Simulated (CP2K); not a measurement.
# CH4O2Sn (SMILES O=[CH][SnH2][OH]) at PM3

What is the energy difference between two shapes of CH4O2Sn at PM3? 

The calculation is run with CP2K 2026.2.

3 further runs of the same task are left out: 3 that didn't finish.

### Step 1. Starting point

CH4O2Sn has 8 atoms, charge 0, and is taken as a singlet. SMILES: `O=[CH][SnH2][OH]`. The shape comes from GFN2-xTB, which is rough for such elements, and wasn't checked as a minimum. This is one conformer, not always the lowest.

Bond lengths: O1–C2 1.188 Å, C2–Sn3 2.245 Å, Sn3–O4 1.962 Å, C2–H5 1.100 Å, Sn3–H6 1.695 Å, Sn3–H7 1.710 Å, O4–H8 0.955 Å. Angles: O1–C2–Sn3 122.7°, C2–Sn3–O4 109.4°, O1–C2–H5 121.6°, Sn3–C2–H5 115.7°, C2–Sn3–H6 116.1°, C2–Sn3–H7 115.0°, O4–Sn3–H6 102.2°, O4–Sn3–H7 106.3°, Sn3–O4–H8 116.5°, H6–Sn3–H7 106.7°.

### Step 2. The energy at PM3

Input file qs.inp:

```
&GLOBAL
  PROJECT_NAME qs
  RUN_TYPE ENERGY
  PRINT_LEVEL MEDIUM
&END
&FORCE_EVAL
  METHOD QUICKSTEP
  &DFT
    ! Quickstep
    &QS
      METHOD PM3
      EPS_DEFAULT 1.0E-10
      &SE
        &COULOMB
          CUTOFF [angstrom] 50
          RC_RANGE [angstrom] 0
        &END
        &EXCHANGE
          CUTOFF [angstrom] 50
          RC_RANGE [angstrom] 0
        &END
      &END
    &END
    &POISSON
      PERIODIC NONE
      POISSON_SOLVER ANALYTIC
    &END
    ! self-consistent field
    &SCF
      SCF_GUESS ATOMIC
      EPS_SCF 1.0E-06
      MAX_SCF 150
      &DIAGONALIZATION
        ALGORITHM STANDARD
      &END
      &MIXING
        METHOD DIRECT_P_MIXING
        ALPHA 0.4
      &END
    &END
    ! extra output
    &PRINT
      &MOMENTS
        PERIODIC F
        REFERENCE COM
        MAX_MOMENT 1
      &END
      &MO ON
        ENERGIES T
        OCCUPATION_NUMBERS T
        NDIGITS 6
        &EACH
          QS_SCF 0
        &END
        ADD_LAST NUMERIC
      &END
      &HIRSHFELD OFF
      &END
    &END
  &END
  &SUBSYS
    ! box in angstrom
    &CELL
      ABC 13.2 13.9 14
      PERIODIC NONE
    &END
    &COORD
      O      5.009810     7.052815     5.014685
      C      5.552190     7.856895     5.700255
      Sn     6.482660     7.337065     7.676205
      O      5.838500     5.576745     8.256205
      H      5.624920     8.913545     5.401935
      H      6.054050     8.325525     8.985315
      H      8.190190     7.243555     7.667925
      H      5.535270     4.986455     7.568865
    &END
  &END
&END
```

Launch:

```console
$ OMP_NUM_THREADS=1 cp2k.psmp -i qs.inp -o qs.out
```

Standard output:

```text
CP2K| version string:                                       CP2K version 2026.2
[...]
 GLOBAL| Method name                                                        CP2K
[...]
 GLOBAL| Run type                                                         ENERGY
[...]
                             - Atoms:                                          8
[...]
                             - Spherical basis functions:                     20
[...]
 Number of electrons:                                                         24
[...]
     1 P_Mix/Diag. 0.40E+00    0.0     0.86913654       -26.0665781084 -2.61E+01
[...]
    21 DIIS/Diag.  0.38E-06    0.0     0.00000049       -31.1584132743 -2.81E-12
  *** SCF run converged in    21 steps ***
  Core-core repulsion energy [eV]:                           1272.48565791950114
  Core Hamiltonian energy [eV]:                             -1355.97247641938407
  Two-electron integral energy [eV]:                        -1528.75345093824762
  Electronic energy [eV]:                                   -2120.34920188850811
  Total energy [eV]:                                         -847.86354396900674
  Atomic reference energy [eV]:                               845.83964274418361
  Heat of formation [kcal/mol]:                               -46.67227469990853
[...]
 SE_DIPOLE| Moment [Debye]         -0.59544394      -2.23049313       1.34351777
 SE_DIPOLE| Derivative [a.u.]       0.00000000       0.00000000       0.00000000
 ENERGY| Total FORCE_EVAL ( QS ) energy [hartree]            -31.158413274329778
[...]
```

Run time: 0.85 s. Hardware: 1 thread of Intel Xeon 6975P-C (Granite Rapids), shared host; peak memory 0.18 GiB.

### Step 3. The distorted shape

Input file calc.inp:

```
&GLOBAL
  PROJECT calc
  RUN_TYPE ENERGY
  PRINT_LEVEL MEDIUM
&END GLOBAL

&FORCE_EVAL
  METHOD QUICKSTEP
  &DFT
    CHARGE 0
    MULTIPLICITY 1
    # Quickstep
    &QS
      METHOD PM3
      EPS_DEFAULT 1.0E-10
      &SE
        &COULOMB
          CUTOFF [angstrom] 50
          RC_RANGE [angstrom] 0
        &END COULOMB
        &EXCHANGE
          CUTOFF [angstrom] 50
          RC_RANGE [angstrom] 0
        &END EXCHANGE
      &END SE
    &END QS
    &POISSON
      PERIODIC NONE
      POISSON_SOLVER ANALYTIC
    &END POISSON
    &SCF
      SCF_GUESS ATOMIC
      EPS_SCF 1.0E-06
      MAX_SCF 150
      &DIAGONALIZATION
        ALGORITHM STANDARD
      &END DIAGONALIZATION
      &MIXING
        METHOD DIRECT_P_MIXING
        ALPHA 0.4
      &END MIXING
    &END SCF
    # extra output
    &PRINT
      &MOMENTS
        PERIODIC F
        REFERENCE COM
        MAX_MOMENT 1
      &END MOMENTS
      &MO ON
        ENERGIES T
        OCCUPATION_NUMBERS T
        NDIGITS 6
        &EACH
          QS_SCF 0
        &END EACH
        ADD_LAST NUMERIC
      &END MO
      &HIRSHFELD OFF
      &END HIRSHFELD
    &END PRINT
  &END DFT
  # atoms, cell and kinds
  &SUBSYS
    # vacuum box
    &CELL
      ABC [angstrom] 13.3 13.9 13.9
      PERIODIC NONE
    &END CELL
    &COORD
      O      5.013954     7.154825     5.017673
      C      5.466057     7.934385     5.800594
      Sn     6.617074     7.385458     7.566427
      O      5.905204     5.534154     8.316012
      H      5.642788     8.889868     5.370585
      H      6.058724     8.385860     8.882327
      H      8.286047     7.176396     7.662294
      H      5.551188     5.010132     7.623561
    &END COORD
  &END SUBSYS
&END FORCE_EVAL
```

Launch:

```console
$ OMP_NUM_THREADS=1 cp2k.psmp -i calc.inp -o calc.out
```

Standard output:

```text
CP2K| version string:                                       CP2K version 2026.2
[...]
 GLOBAL| Method name                                                        CP2K
[...]
 GLOBAL| Run type                                                         ENERGY
[...]
                             - Atoms:                                          8
[...]
                             - Spherical basis functions:                     20
[...]
 Number of electrons:                                                         24
[...]
     1 P_Mix/Diag. 0.40E+00    0.0     0.83722455       -26.0789998010 -2.61E+01
[...]
    20 DIIS/Diag.  0.37E-06    0.0     0.00000099       -31.1424135378 -6.92E-12
  *** SCF run converged in    20 steps ***
  Core-core repulsion energy [eV]:                           1261.59419510349176
  Core Hamiltonian energy [eV]:                             -1353.53643704285878
  Two-electron integral energy [eV]:                        -1510.97185411413489
  Electronic energy [eV]:                                   -2109.02236409992611
  Total energy [eV]:                                         -847.42816899643469
  Atomic reference energy [eV]:                               845.83964274418361
  Heat of formation [kcal/mol]:                               -36.63228852463300
[...]
 SE_DIPOLE| Moment [Debye]         -0.81823641      -2.43190812       1.47345181
 SE_DIPOLE| Derivative [a.u.]       0.00000000       0.00000000       0.00000000
 ENERGY| Total FORCE_EVAL ( QS ) energy [hartree]            -31.142413537790574
[...]
```

It took 0.88 s on 1 thread of Intel Xeon 6975P-C (Granite Rapids), shared host; peak memory 0.18 GiB.

### Step 4. Results

Level: PM3.

| quantity | value |
| --- | --- |
| first shape: total energy | -31.15841 Eh |
| first shape: dipole moment | 2.67 D |
| first shape: HOMO energy | -9.87 eV |
| first shape: heat of formation | -46.7 kcal/mol |
| distorted shape: total energy | -31.14241 Eh |
| distorted shape: dipole moment | 2.96 D |
| distorted shape: HOMO energy | -10.17 eV |
| distorted shape: heat of formation | -36.6 kcal/mol |
| energy change with the atoms displaced | 0.435 eV |

**Reading.** With the atoms displaced the energy rises by 0.44 eV (10.0 kcal/mol). The first shape isn't relaxed at this level, so the change isn't measured from a minimum.
